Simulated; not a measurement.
# Ge2Sb2Te5: relaxing cell and atoms and single point, part 2 of 2

Aim: for Ge2Sb2Te5, 2 runs in a chain (relaxing cell and atoms and single point).

DFT PBEsol, scalar-relativistic, plane waves, PAW. Earlier steps stand in the parts before.

## (4) Summary of results

This closing draws on all 2 parts.

```
step   k mesh  volume (Å³/atom)  pressure (GPa)  energy above the lowest (meV/atom)  gap on the mesh (eV)   time
   2  10×10×2             29.09             0.0                                 0.0                  0.07   38 s
   3  12×12×3             29.09             0.0                                 0.1                  0.00  7.3 s
```

| quantity | value |
| --- | --- |
| relaxed cell, step 2 | a = 4.202 Å, b = 4.202 Å, c = 17.121 Å, α = 90.00°, β = 90.00°, γ = 120.00° |

In words: These runs have no spin-orbit coupling; with Sb, Te it would split and shift bands.

The cell is layered and no dispersion term is used, so the spacing and stiffness across the layers are uncertain.

Wall time of the runs with 9 atoms in the input: PBEsol single point, 7.3 s; PBEsol cell relaxation, 38 s. They ran on 8 threads of Intel Xeon Platinum 8259CL (Skylake/Cascade Lake). Each time covers all that its run computed. The hosts were shared with other jobs. The program was a development build.
